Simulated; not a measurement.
# Ga2W: candidate structures, part 2 of 4

Which of 2 starting structures gives the lowest energy for Ga2W? Each is relaxed alike.

DFT PBE, scalar-relativistic, plane waves, PAW. Earlier steps stand in the parts before.

## 3. The relaxation (candidate A)

Contents of input.yaml:

```yaml
crystal:
  lattice:
    - [4.2681104749, 0.0, 0.0]
    - [-2.1340552375, 3.6962920975, 0.0]
    - [0.0, 0.0, 3.0020361112]
  atoms:
    - { symbol: Ga, position: [0.3333333333, 0.6666666667, 0.5] }
    - { symbol: Ga, position: [0.6666666667, 0.3333333333, 0.5] }
    - { symbol: W, position: [0.0, 0.0, 0.0] }
basis:
  ecutwfc: 420
kpoints:
  mp_grid: { grid: [12, 12, 16] }
hamiltonian:
  xc: pbe
scf:
  occupations: { method: gaussian, width: 0.1 }
output:
  forces: true
  stress: true
  eigenvalues: true
relax:
  adjacent_minimum: "off"
  f_tol: 0.01
  max_steps: 80
  cell: { stress_tol: 0.05 }
```

Started as:

```console
> dft run input.yaml --threads 1 --pin off --max-ram 2560MiB --backend cpu --events-out ev --progress --plain --runs-dir out
```

Standard output:

```text
Warning: RAYON_NUM_THREADS=1 ignored (pool sized by the plan → 1); use --threads N
Engine: dft, aarch64-unknown-linux-gnu
Pseudopotentials: kind: paw
Pseudopotential: Ga, paw, valence charge 13, recommended cutoff 420 eV (normal), Ga.paw
Pseudopotential: W, paw, valence charge 14, recommended cutoff 420 eV (normal), W.paw
Functional definition: PBE
  parameter kappa = 0.804
  parameter beta = 0.06672455060314922
  exchange = pbe_x(kappa = kappa, mu = beta*pi^2/3)
  correlation = pbe_c(beta = beta)
Crystal: 3 atoms, lattice volume = 47.361 Å³
Basis set: ecut = 420 eV, 917 PW (Γ), exchange–correlation on 60×60×48 points (8 copies of the dense FFT grid, shifted against one another)
Bands: 24, of which v1, the nominal top of the filled ones, is band 20 counted from 1 (19 counted from 0)
Symmetry: 24 space group operations
Space group: P6/mmm (ITA 191), of the structure as read, at distance tolerance 3.6e-5 Å
k-points: 171 of 2304
Non-local potential: Ga, projectors of the file, l = 0: 2, l = 1: 2, l = 2: 3, l = 3: 1
Non-local potential: W, projectors of the file, l = 0: 3, l = 1: 2, l = 2: 2, l = 3: 1
PAW form: soft (Blöchl's): semilocal exchange-correlation on the pseudo side does not see the compensation charge
PAW one-centre angular grid: Ga, 590 points (default); XC on 64 Gauss nodes
PAW one-centre angular grid: W, 590 points (default); XC on 64 Gauss nodes
Initial density: superposition of atomic densities (neutral atoms: chi_scale 0, normalization atom), corrected by the library's trained network
Initial wavefunctions: pseudopotential atomic-orbital guess
Functional: x = pbe(κ = 0.804, μ = 0.2195149727645171), c = pbe(β = 0.06672455060314922)
SCF iter   1: F=—  HF=-17949.433574 eV  |F-HF|=—  |Δ(HF+E_count)|=         —  Δρ=1.46e-2  dr2=1.77e-1  ethr=1.77e-3  ⟨swp⟩=5.3  Hψ=18202  notcnv=0
preconditioner: auto → none  [metal: Δε(μ)=0.005 eV  Ē_g=13.206 eV  σ=0.100 eV  W_gap=0.03  n_scr=8 (ndim 8)  ℏωp=30.5 eV  f_vac=0.000  D(μ)=2.26/eV (n_scr^D=20)  sad-step TF]
SCF iter   2: F=—  HF=-17949.412637 eV  |F-HF|=—  |Δ(HF+E_count)|=   2.09e-2  Δρ=9.51e-3  dr2=8.25e-2  ethr=4.43e-4  ⟨swp⟩=1.0  Hψ=5472  notcnv=0
SCF iter   3: F=—  HF=-17949.396738 eV  |F-HF|=—  |Δ(HF+E_count)|=   1.59e-2  Δρ=1.88e-3  dr2=1.10e-3  ethr=2.06e-4  ⟨swp⟩=2.0  Hψ=5360  notcnv=0
SCF iter   4: F=—  HF=-17949.395759 eV  |F-HF|=—  |Δ(HF+E_count)|=   9.79e-4  Δρ=7.94e-4  dr2=1.38e-4  ethr=2.74e-6  ⟨swp⟩=2.0  Hψ=6862  notcnv=0
SCF iter   5: F=—  HF=-17949.395693 eV  |F-HF|=—  |Δ(HF+E_count)|=   6.64e-5  Δρ=2.10e-4  dr2=7.91e-6  ethr=3.45e-7  ⟨swp⟩=2.0  Hψ=6429  notcnv=0
SCF iter   6: F=—  HF=-17949.395702 eV  |F-HF|=—  |Δ(HF+E_count)|=   9.49e-6  Δρ=4.15e-5  dr2=3.47e-7  ethr=1.98e-8  ⟨swp⟩=2.9  Hψ=7612  notcnv=0
SCF iter   7: F=-17949.395703 eV  HF=-17949.395703 eV  |F-HF|=9.82e-10  |Δ(HF+E_count)|=   2.70e-7  Δρ=3.64e-6  dr2=2.78e-9  ethr=2.50e-10  ⟨swp⟩=5.2  Hψ=16878  notcnv=0
SCF 1 converged in 7 iterations: F = -17949.395703 eV  dr2 = 2.78e-9
relax step   1: F+E_penalty+E_count = -17949.39570272 eV  Δ(F+E_penalty+E_count) = +0.000e0 eV  max|allowed force component| = 2.313e-17 eV/Å  Δτ_max = 0.0000 Å  P = -3.476 GPa  Ω = 47.361 Å³  (7 SCF iters, dr2 threshold 1.00e-7 eV, accepted)
Crystal: 3 atoms, lattice volume = 45.976 Å³
Basis set: ecut = 420 eV, 903 PW (Γ), exchange–correlation on 60×60×48 points (8 copies of the dense FFT grid, shifted against one another)
Initial density: handed on by an earlier stage of this run
Initial wavefunctions: those handed on with the density
iter 1 solved again at ethr=2.11e-5 eV; its pass at ethr=3.10e-3 eV (dr2=8.43e-3 eV) is discarded
SCF iter   1: F=—  HF=-17949.729552 eV  |F-HF|=—  |Δ(HF+E_count)|=         —  Δρ=5.07e-3  dr2=8.64e-3  ethr=2.11e-5  ⟨swp⟩=1.6  Hψ=26497  notcnv=0
preconditioner: auto → none  [metal: Δε(μ)=0.000 eV  Ē_g=13.505 eV  σ=0.100 eV  W_gap=0.00  n_scr=8 (ndim 8)  ℏωp=31.0 eV  f_vac=0.000  D(μ)=1.76/eV (n_scr^D=8)]
SCF iter   2: F=—  HF=-17949.727731 eV  |F-HF|=—  |Δ(HF+E_count)|=   1.82e-3  Δρ=2.34e-3  dr2=1.10e-3  ethr=2.11e-5  ⟨swp⟩=2.0  Hψ=4550  notcnv=0
SCF iter   3: F=—  HF=-17949.727736 eV  |F-HF|=—  |Δ(HF+E_count)|=   5.39e-6  Δρ=4.80e-4  dr2=3.91e-5  ethr=2.75e-6  ⟨swp⟩=2.0  Hψ=6907  notcnv=0
SCF iter   4: F=—  HF=-17949.727749 eV  |F-HF|=—  |Δ(HF+E_count)|=   1.24e-5  Δρ=7.38e-5  dr2=1.23e-6  ethr=9.78e-8  ⟨swp⟩=2.6  Hψ=7492  notcnv=0
SCF iter   5: F=—  HF=-17949.727748 eV  |F-HF|=—  |Δ(HF+E_count)|=   5.50e-7  Δρ=2.44e-5  dr2=2.05e-7  ethr=3.08e-9  ⟨swp⟩=3.1  Hψ=9196  notcnv=0
SCF iter   6: F=-17949.727748 eV  HF=-17949.727748 eV  |F-HF|=2.85e-8  |Δ(HF+E_count)|=   1.40e-7  Δρ=7.10e-6  dr2=1.26e-8  ethr=5.14e-10  ⟨swp⟩=6.6  Hψ=19900  notcnv=0
SCF 2 converged in 6 iterations: F = -17949.727748 eV  dr2 = 1.26e-8
relax step   2: F+E_penalty+E_count = -17949.72774790 eV  Δ(F+E_penalty+E_count) = -3.320e-1 eV  max|allowed force component| = 8.095e-18 eV/Å  Δτ_max = 0.0000 Å  P = +0.306 GPa  Ω = 45.976 Å³  energy of the carried Pulay correction = +6.728e-4 eV  (6 SCF iters, dr2 threshold 3.00e-7 eV, accepted)
Crystal: 3 atoms, lattice volume = 45.901 Å³
Basis set: ecut = 420 eV, 915 PW (Γ), exchange–correlation on 60×60×48 points (8 copies of the dense FFT grid, shifted against one another)
iter 1 solved again at ethr=3.96e-5 eV; its pass at ethr=3.10e-3 eV (dr2=1.58e-2 eV) is discarded
SCF iter   1: F=—  HF=-17949.990005 eV  |F-HF|=—  |Δ(HF+E_count)|=         —  Δρ=6.22e-3  dr2=1.61e-2  ethr=3.96e-5  ⟨swp⟩=2.1  Hψ=30061  notcnv=0
preconditioner: auto → none  [metal: Δε(μ)=0.032 eV  Ē_g=13.535 eV  σ=0.100 eV  W_gap=0.18  n_scr=8 (ndim 8)  ℏωp=31.0 eV  f_vac=0.000  D(μ)=1.63/eV (n_scr^D=8)]
SCF iter   2: F=—  HF=-17949.985754 eV  |F-HF|=—  |Δ(HF+E_count)|=   4.25e-3  Δρ=2.32e-3  dr2=1.43e-3  ethr=3.96e-5  ⟨swp⟩=2.3  Hψ=6014  notcnv=0
SCF iter   3: F=—  HF=-17949.985723 eV  |F-HF|=—  |Δ(HF+E_count)|=   3.12e-5  Δρ=5.96e-4  dr2=6.68e-5  ethr=3.58e-6  ⟨swp⟩=2.2  Hψ=7108  notcnv=0
SCF iter   4: F=—  HF=-17949.985739 eV  |F-HF|=—  |Δ(HF+E_count)|=   1.62e-5  Δρ=2.28e-4  dr2=1.05e-5  ethr=1.67e-7  ⟨swp⟩=3.0  Hψ=9250  notcnv=0
SCF iter   5: F=—  HF=-17949.985736 eV  |F-HF|=—  |Δ(HF+E_count)|=   3.59e-6  Δρ=3.93e-5  dr2=3.87e-7  ethr=2.62e-8  ⟨swp⟩=3.5  Hψ=8774  notcnv=0
SCF iter   6: F=-17949.985736 eV  HF=-17949.985736 eV  |F-HF|=7.64e-11  |Δ(HF+E_count)|=   2.32e-8  Δρ=9.87e-6  dr2=1.90e-8  ethr=7.50e-10  ⟨swp⟩=8.0  Hψ=22367  notcnv=0
SCF 3 converged in 6 iterations: F = -17949.985736 eV  dr2 = 1.90e-8
relax step   3: F+E_penalty+E_count = -17949.98573569 eV  Δ(F+E_penalty+E_count) = -2.580e-1 eV  max|allowed force component| = 2.332e-17 eV/Å  Δτ_max = 0.0000 Å  P = +1.105 GPa  Ω = 45.901 Å³  energy of the carried Pulay correction = +7.468e-4 eV  (6 SCF iters, dr2 threshold 3.00e-7 eV, accepted)
Crystal: 3 atoms, lattice volume = 46.285 Å³
Basis set: ecut = 420 eV, 927 PW (Γ), exchange–correlation on 60×60×48 points (8 copies of the dense FFT grid, shifted against one another)
iter 1 solved again at ethr=1.91e-5 eV; its pass at ethr=3.10e-3 eV (dr2=7.62e-3 eV) is discarded
SCF iter   1: F=—  HF=-17950.016686 eV  |F-HF|=—  |Δ(HF+E_count)|=         —  Δρ=4.17e-3  dr2=7.94e-3  ethr=1.91e-5  ⟨swp⟩=2.6  Hψ=30303  notcnv=0
preconditioner: auto → none  [metal: Δε(μ)=0.021 eV  Ē_g=13.475 eV  σ=0.100 eV  W_gap=0.12  n_scr=8 (ndim 8)  ℏωp=30.9 eV  f_vac=0.000  D(μ)=1.66/eV (n_scr^D=8)]
SCF iter   2: F=—  HF=-17950.014804 eV  |F-HF|=—  |Δ(HF+E_count)|=   1.88e-3  Δρ=1.58e-3  dr2=7.20e-4  ethr=1.91e-5  ⟨swp⟩=2.2  Hψ=5405  notcnv=0
SCF iter   3: F=—  HF=-17950.014770 eV  |F-HF|=—  |Δ(HF+E_count)|=   3.40e-5  Δρ=3.30e-4  dr2=1.80e-5  ethr=1.80e-6  ⟨swp⟩=2.1  Hψ=7074  notcnv=0
SCF iter   4: F=—  HF=-17950.014770 eV  |F-HF|=—  |Δ(HF+E_count)|=   2.47e-7  Δρ=1.64e-4  dr2=4.69e-6  ethr=4.49e-8  ⟨swp⟩=3.3  Hψ=9913  notcnv=0
iter 5 did not close the SCF: its close was put off for the readings that it lacked (scf_convergence_deferred on its scf_iter line)
SCF iter   5: F=-17950.014770 eV  HF=-17950.014770 eV  |F-HF|=3.53e-8  |Δ(HF+E_count)|=   3.93e-7  Δρ=2.89e-5  dr2=1.89e-7  ethr=1.17e-8  ⟨swp⟩=3.1  Hψ=9328  notcnv=0
SCF iter   6: F=-17950.014770 eV  HF=-17950.014770 eV  |F-HF|=5.04e-9  |Δ(HF+E_count)|=   5.51e-8  Δρ=7.40e-6  dr2=7.18e-9  ethr=4.73e-10  ⟨swp⟩=5.8  Hψ=23206  notcnv=0
SCF 4 converged in 6 iterations: F = -17950.014770 eV  dr2 = 7.18e-9
relax step   4: F+E_penalty+E_count = -17950.01477011 eV  Δ(F+E_penalty+E_count) = -2.903e-2 eV  max|allowed force component| = 1.426e-17 eV/Å  Δτ_max = 0.0000 Å  P = +1.011 GPa  Ω = 46.285 Å³  energy of the carried Pulay correction = +5.898e-4 eV  (6 SCF iters, dr2 threshold 3.00e-7 eV, accepted)
Crystal: 3 atoms, lattice volume = 46.558 Å³
iter 1 solved again at ethr=8.87e-7 eV; its pass at ethr=3.10e-3 eV (dr2=3.55e-4 eV) is discarded
SCF iter   1: F=—  HF=-17950.017749 eV  |F-HF|=—  |Δ(HF+E_count)|=         —  Δρ=9.36e-4  dr2=3.46e-4  ethr=8.87e-7  ⟨swp⟩=3.0  Hψ=27932  notcnv=0
preconditioner: auto → none  [metal: Δε(μ)=0.009 eV  Ē_g=13.407 eV  σ=0.100 eV  W_gap=0.05  n_scr=8 (ndim 8)  ℏωp=30.8 eV  f_vac=0.000  D(μ)=1.84/eV (n_scr^D=8)]
SCF iter   2: F=—  HF=-17950.017662 eV  |F-HF|=—  |Δ(HF+E_count)|=   8.76e-5  Δρ=3.56e-4  dr2=3.28e-5  ethr=8.64e-7  ⟨swp⟩=2.0  Hψ=5505  notcnv=0
SCF iter   3: F=—  HF=-17950.017653 eV  |F-HF|=—  |Δ(HF+E_count)|=   8.39e-6  Δρ=7.66e-5  dr2=1.02e-6  ethr=8.21e-8  ⟨swp⟩=2.2  Hψ=7050  notcnv=0
iter 4 did not close the SCF: its close was put off for the readings that it lacked (scf_convergence_deferred on its scf_iter line)
SCF iter   4: F=-17950.017653 eV  HF=-17950.017654 eV  |F-HF|=2.39e-7  |Δ(HF+E_count)|=   3.98e-7  Δρ=2.09e-5  dr2=1.08e-7  ethr=2.55e-9  ⟨swp⟩=3.1  Hψ=9959  notcnv=0
iter 5 did not close the SCF: its close was put off for the readings that it lacked (scf_convergence_deferred on its scf_iter line)
SCF iter   5: F=-17950.017653 eV  HF=-17950.017653 eV  |F-HF|=1.62e-9  |Δ(HF+E_count)|=   8.02e-8  Δρ=5.82e-6  dr2=4.74e-9  ethr=2.70e-10  ⟨swp⟩=3.2  Hψ=8461  notcnv=0
SCF iter   6: F=-17950.017653 eV  HF=-17950.017653 eV  |F-HF|=8.73e-11  |Δ(HF+E_count)|=   2.54e-9  Δρ=1.04e-6  dr2=1.26e-10  ethr=1.19e-11  ⟨swp⟩=2.9  Hψ=16370  notcnv=0
SCF 5 converged in 6 iterations: F = -17950.017653 eV  dr2 = 1.26e-10
relax step   5: F+E_penalty+E_count = -17950.01765349 eV  Δ(F+E_penalty+E_count) = -2.883e-3 eV  max|allowed force component| = 5.782e-18 eV/Å  Δτ_max = 0.0000 Å  P = -0.235 GPa  Ω = 46.558 Å³  energy of the carried Pulay correction = +4.581e-4 eV  (6 SCF iters, dr2 threshold 3.00e-7 eV, accepted)
Crystal: 3 atoms, lattice volume = 46.486 Å³
iter 1 solved again at ethr=2.75e-8 eV; its pass at ethr=3.10e-3 eV (dr2=1.10e-5 eV) is discarded
SCF iter   1: F=—  HF=-17950.017747 eV  |F-HF|=—  |Δ(HF+E_count)|=         —  Δρ=8.11e-5  dr2=5.93e-6  ethr=2.75e-8  ⟨swp⟩=3.0  Hψ=25034  notcnv=0
preconditioner: auto → none  [metal: Δε(μ)=0.010 eV  Ē_g=13.416 eV  σ=0.100 eV  W_gap=0.06  n_scr=8 (ndim 8)  ℏωp=30.8 eV  f_vac=0.000  D(μ)=1.85/eV (n_scr^D=8)]
SCF iter   2: F=—  HF=-17950.017742 eV  |F-HF|=—  |Δ(HF+E_count)|=   4.58e-6  Δρ=2.91e-5  dr2=2.10e-7  ethr=1.48e-8  ⟨swp⟩=2.4  Hψ=5981  notcnv=0
iter 3 did not close the SCF: its close was put off for the readings that it lacked (scf_convergence_deferred on its scf_iter line)
SCF iter   3: F=-17950.017742 eV  HF=-17950.017742 eV  |F-HF|=3.81e-8  |Δ(HF+E_count)|=   2.49e-8  Δρ=1.02e-5  dr2=3.11e-8  ethr=5.26e-10  ⟨swp⟩=2.5  Hψ=8327  notcnv=0
iter 4 did not close the SCF: its close was put off for the readings that it lacked (scf_convergence_deferred on its scf_iter line)
SCF iter   4: F=-17950.017742 eV  HF=-17950.017742 eV  |F-HF|=1.09e-9  |Δ(HF+E_count)|=   1.06e-8  Δρ=4.96e-6  dr2=4.47e-9  ethr=7.77e-11  ⟨swp⟩=3.3  Hψ=8875  notcnv=0
iter 5 did not close the SCF: its close was put off for the readings that it lacked (scf_convergence_deferred on its scf_iter line)
SCF iter   5: F=-17950.017742 eV  HF=-17950.017742 eV  |F-HF|=3.27e-11  |Δ(HF+E_count)|=   2.08e-9  Δρ=6.62e-7  dr2=6.50e-11  ethr=1.12e-11  ⟨swp⟩=2.6  Hψ=6974  notcnv=0
SCF iter   6: F=-17950.017742 eV  HF=-17950.017742 eV  |F-HF|=7.28e-12  |Δ(HF+E_count)|=  2.55e-11  Δρ=5.66e-8  dr2=7.75e-13  ethr=1.00e-12  ⟨swp⟩=2.0  Hψ=10806  notcnv=0
SCF 6 converged in 6 iterations: F = -17950.017742 eV  dr2 = 7.75e-13
relax step   6: F+E_penalty+E_count = -17950.01774201 eV  Δ(F+E_penalty+E_count) = -8.852e-5 eV  max|allowed force component| = 5.108e-18 eV/Å  Δτ_max = 0.0000 Å  P = -0.003 GPa  Ω = 46.486 Å³  energy of the carried Pulay correction = +4.915e-4 eV  (6 SCF iters, dr2 threshold 1.49e-7 eV, accepted)
Basis set: ecut = 420 eV, 927 PW (Γ), exchange–correlation on 64×64×36 points (8 copies of the dense FFT grid, shifted against one another)
Initial wavefunctions: pseudopotential atomic-orbital guess (no wavefunctions were taken with the density)
iter 1 solved again at ethr=4.70e-8 eV; its pass at ethr=3.10e-3 eV (dr2=1.88e-5 eV) is discarded
SCF iter   1: F=—  HF=-17950.016517 eV  |F-HF|=—  |Δ(HF+E_count)|=         —  Δρ=1.14e-3  dr2=1.53e-5  ethr=4.70e-8  ⟨swp⟩=2.9  Hψ=26991  notcnv=0
preconditioner: auto → none  [metal: Δε(μ)=0.010 eV  Ē_g=13.418 eV  σ=0.100 eV  W_gap=0.06  n_scr=8 (ndim 8)  ℏωp=30.8 eV  f_vac=0.000  D(μ)=1.85/eV (n_scr^D=8)]
SCF iter   2: F=—  HF=-17950.017475 eV  |F-HF|=—  |Δ(HF+E_count)|=   9.58e-4  Δρ=5.71e-4  dr2=4.23e-6  ethr=3.82e-8  ⟨swp⟩=1.8  Hψ=5434  notcnv=0
SCF iter   3: F=—  HF=-17950.017785 eV  |F-HF|=—  |Δ(HF+E_count)|=   3.10e-4  Δρ=5.63e-5  dr2=3.95e-7  ethr=1.06e-8  ⟨swp⟩=2.0  Hψ=6028  notcnv=0
SCF iter   4: F=—  HF=-17950.017789 eV  |F-HF|=—  |Δ(HF+E_count)|=   4.06e-6  Δρ=6.32e-6  dr2=2.71e-9  ethr=9.87e-10  ⟨swp⟩=2.0  Hψ=6795  notcnv=0
SCF iter   5: F=—  HF=-17950.017789 eV  |F-HF|=—  |Δ(HF+E_count)|=   2.87e-8  Δρ=1.65e-6  dr2=1.95e-10  ethr=6.77e-12  ⟨swp⟩=2.1  Hψ=7055  notcnv=0
SCF iter   6: F=-17950.017789 eV  HF=-17950.017789 eV  |F-HF|=7.28e-12  |Δ(HF+E_count)|=   1.70e-9  Δρ=1.30e-7  dr2=2.83e-12  ethr=1.00e-12  ⟨swp⟩=5.9  Hψ=19193  notcnv=0
SCF 7 converged in 6 iterations: F = -17950.017789 eV  dr2 = 2.83e-12
relax step   7: F+E_penalty+E_count = -17950.01778877 eV  Δ(F+E_penalty+E_count) = -4.676e-5 eV  max|allowed force component| = 4.048e-18 eV/Å  Δτ_max = 0.0000 Å  P = -0.004 GPa  Ω = 46.486 Å³  stress off target by 3.17e-2 GPa  SCF on the basis re-selected at this cell (its energy is not comparable with the rows above)  (6 SCF iters)
basis re-selected at this cell: Δ(F+E_penalty+E_count) = -4.676e-5 eV, ΔP = -0.001 GPa vs the last step (what re-selecting the basis moved, of the pressure what is left beyond the Pulay correction that the steps carried, after the strain that the cell walked since its last selection, with what the two solves' SCF thresholds leave and, on support functions, any second-order correction that the steps lacked; it is no measure of the basis error at this ecutwfc). The dense FFT grid was sized anew with the basis: this SCF ran on 32×32×18 points, the steps before it on 30×30×24, so part of this shift can come from that change (see relax.cell in the input reference). This SCF's stress stands 3.17e-2 GPa from its target on what of the cell is left free (relax.cell.stress_tol is 5.00e-2 GPa) and its largest allowed force component is 4.05e-18 eV/Å (relax.f_tol is 1.00e-2 eV/Å): within both
SCF converged after 6 iterations
Free energy (F): -17950.017789 eV
Harris-Foulkes:  -17950.017789 eV  (|F-HF|=7.28e-12)
Internal energy: -17950.008540 eV  (E = F + TS)
E sigma→0 (E₀):  -17950.013164 eV
Entropy (-TS):   -0.009249 eV (-3.083 meV/atom)
Fermi energy:    16.209072 eV
--- Per-component energies (eV) ---
  E_band       = -83.526072
  E_kinetic    = 682.807673
  E_local      = -3870.920262  (includes V_loc(G=0)·N_el)
  E_nonlocal   = 851.390853
  E_hartree    = 1778.643250
  E_xc         = -405.370303
  E_vxc        = -355.388513  (∫ρ·V_xc dr)
  E_paw        = -12540.997177  (= ΣΔE_a)
  E_vpaw       = -948.702044  (= ΣTr[D̂ρ^β])
  E_aug_tail   = -0.000305  (compensation charges beyond the density's cutoff)
  E_ewald      = -4445.562270
  E_smearing   = -0.009249  (= −TS)
  E_closure    = -0.000000  (closes the sum)
  Σ components = -17950.017789   (vs F -17950.017789, Δ=0.00e0)
--- Forces (eV/Å), atoms counted from 1 ---
  atom   1  Ga     0.00000000     0.00000000     0.00000000
  atom   2  Ga    -0.00000000    -0.00000000     0.00000000
  atom   3  W      0.00000000     0.00000000     0.00000000
  max |Σ_I F_I| component: 8.41e-30 eV/Å
--- Stress (GPa, compression-positive) ---
        0.010103      -0.000000       0.000000
       -0.000000       0.010103       0.000000
        0.000000       0.000000      -0.031654
  P = ⅓ Tr σ = -0.0038 GPa (-0.038 kbar)
--- Band table (eV; the first three rows and the last of 171) ---
  k-point 0: bands = ["-57.8787", "-22.1494", "-22.1494", "-21.5661", "0.6616", "0.8652", "0.9734", "0.9734", "1.0920", "1.0920", "1.1188", "1.1188", "1.2491", "1.2491", "4.0513", "11.6341", "11.6341", "12.1836", "13.1743", "16.8386", "16.8386", "18.7720", "18.7720", "20.9222"]
  k-point 1: bands = ["-57.8754", "-22.1443", "-22.1443", "-21.6133", "0.6782", "0.8863", "0.9742", "0.9742", "1.0922", "1.0922", "1.1073", "1.1073", "1.2421", "1.2421", "4.1451", "11.7196", "11.7196", "12.3850", "13.2457", "16.5217", "16.5217", "19.0514", "19.0514", "20.8937"]
  k-point 2: bands = ["-57.8660", "-22.1296", "-22.1296", "-21.7463", "0.7246", "0.9466", "0.9756", "0.9756", "1.0755", "1.0755", "1.0928", "1.0928", "1.2222", "1.2222", "4.4249", "11.9732", "11.9732", "12.9616", "13.4614", "15.8523", "15.8523", "19.6384", "19.6384", "20.7233"]
  k-point 170: bands = ["-57.7915", "-22.7229", "-22.0160", "-22.0160", "0.7669", "0.8269", "0.9395", "0.9395", "0.9874", "0.9874", "1.0973", "1.3351", "1.3351", "1.3486", "10.1100", "10.1100", "12.8129", "12.8129", "14.4845", "15.6323", "17.0727", "17.0727", "17.6023", "17.6023"]
--- Relaxed structure (6 steps of the walk, 6 accepted, 1 SCFs on fresh bases) ---
  F+E_penalty+E_count = -17950.01778877 eV   max|allowed force component| = 4.048e-18 eV/Å   (the final SCF, on the basis selected at the relaxed cell)
  cell:  # Å, volume = 46.4860 Å³
    - [4.496698084950425, 3.041342555392051e-11, 0.0]
    - [-2.2483490425015513, 3.894254774700697, 0.0]
    - [0.0, 0.0, 2.6546315112327896]
  atoms:
    - { symbol: Ga, position: [0.33333333333333326, 0.6666666666666666, 0.4999999999999999] }
    - { symbol: Ga, position: [0.6666666666666666, 0.33333333333333326, 0.4999999999999999] }
    - { symbol: W, position: [1.5718521203608594e-34, 6.368312661366947e-35, 0.0] }
```

Run time: 1.8 min. Hardware: 1 thread of Arm Neoverse V1, shared host; peak memory 0.45 GiB.

The steps of the relaxation:

| step | energy from step 1 (eV/cell) | largest force component (eV/Å) | pressure (GPa) | volume (Å³) |
| --- | --- | --- | --- | --- |
| 1 | 0.0000 | 0.0000 | -3.48 | 47.36 |
| 2 | -0.3320 | 0.0000 | 0.31 | 45.98 |
| 3 | -0.5900 | 0.0000 | 1.11 | 45.90 |
| 4 | -0.6191 | 0.0000 | 1.01 | 46.28 |
| 5 | -0.6220 | 0.0000 | -0.23 | 46.56 |
| 6 | -0.6220 | 0.0000 | 0.00 | 46.49 |
| 7 | -0.6221 | 0.0000 | 0.00 | 46.49 |

Step 1 is the start. Step 7 repeats the geometry before it on a plane-wave basis chosen anew for that cell, so its energy need not be comparable with the rows above.

|  | before | after | change |
| --- | --- | --- | --- |
| a (Å) | 4.268 | 4.497 | +5.4 % |
| b (Å) | 4.268 | 4.497 | +5.4 % |
| c (Å) | 3.002 | 2.655 | -11.6 % |
| volume (Å³/atom) | 15.79 | 15.50 | -1.8 % |
| shortest distance (Å) | 2.464 | 2.596 | +5.4 % |
| space group (0.01 Å) | P6/mmm | P6/mmm | same |

Forces and stress were held to the start's 24 operations: a distortion of lower symmetry was not tested.

## 4. Candidate B: ThCu2 type (P6/mmm, No. 191)

The structure is hexagonal, space group P6/mmm (No. 191). The conventional cell has a = 4.172 Å, b = 4.172 Å, c = 3.294 Å, α = 90.00°, β = 90.00°, γ = 120.00°. Around Ga (site symmetry -6m2) lie 3 Ga at 2.41 Å. Around W (site symmetry 6/mmm) lie 12 Ga at 2.92 Å and 2 W at 3.29 Å.

```xyz
3
Lattice="4.1723 0.0000 0.0000 -2.0862 3.6133 0.0000 0.0000 0.0000 3.2939" Properties=species:S:1:pos:R:3 pbc="T T T"
Ga    0.0000    2.4089    1.6470
Ga    2.0862    1.2044    1.6470
W     0.0000    0.0000    0.0000
```

(Part 2 of 4 ends here.)
